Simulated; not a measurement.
# HRh: the cost of one run

Program: an electronic-structure code. Level of theory: DFT PBE, with the methods named in each step. These are calculated values, not measurements.

1 further run of the same task is left out (it didn't finish).

### 1 Starting point

Symmetry: Fm-3m, No. 225, cubic system. The conventional cell has a = 4.025 Å, b = 4.025 Å, c = 4.025 Å, α = 90.00°, β = 90.00°, γ = 90.00°. H (site symmetry m-3m) has 6 Rh at 2.01 Å as nearest neighbours. Around Rh (site symmetry m-3m) lie 6 H at 2.01 Å.

Structure file:

```
CELL_PARAMETERS angstrom
0.00000 2.01248 2.01248
2.01248 0.00000 2.01248
2.01248 2.01248 0.00000
ATOMIC_POSITIONS crystal
H 0.50000 0.50000 0.50000
Rh 0.00000 0.00000 0.00000
```

Atoms are numbered in the order of the input: H1, Rh2.

### 2 The bond as given, LAPW

File input.yaml:

```yaml
crystal:
  lattice:
    - [0.0, 2.0124788818, 2.0124788818]
    - [2.0124788818, 0.0, 2.0124788818]
    - [2.0124788818, 2.0124788818, 0.0]
  atoms:
    - { symbol: H, position: [0.5, 0.5, 0.5] }
    - { symbol: Rh, position: [0.0, 0.0, 0.0], spin: -1.0 }
magnetization:
  spin_polarized: true
kpoints:
  mp_grid: { grid: [12, 12, 12] }
scf:
  occupations: { method: fermi_dirac, width: 0.05 }
hamiltonian:
  xc: pbe
  pseudopotentials: { kind: all_electron, lapw: { basis_error: 0.001 } }
output:
  forces: true
  stress: true
  eigenvalues: true
  populations: true
```

Started as:

```sh
> dft run input.yaml --threads 1 --pin off --max-ram 2048MiB --backend cpu --events-out ev --progress --plain --runs-dir out
```

Q: Estimate wall time and peak memory on 1 thread of Arm Neoverse V2, shared host.

About 53 s, with a peak of 0.48 GiB.
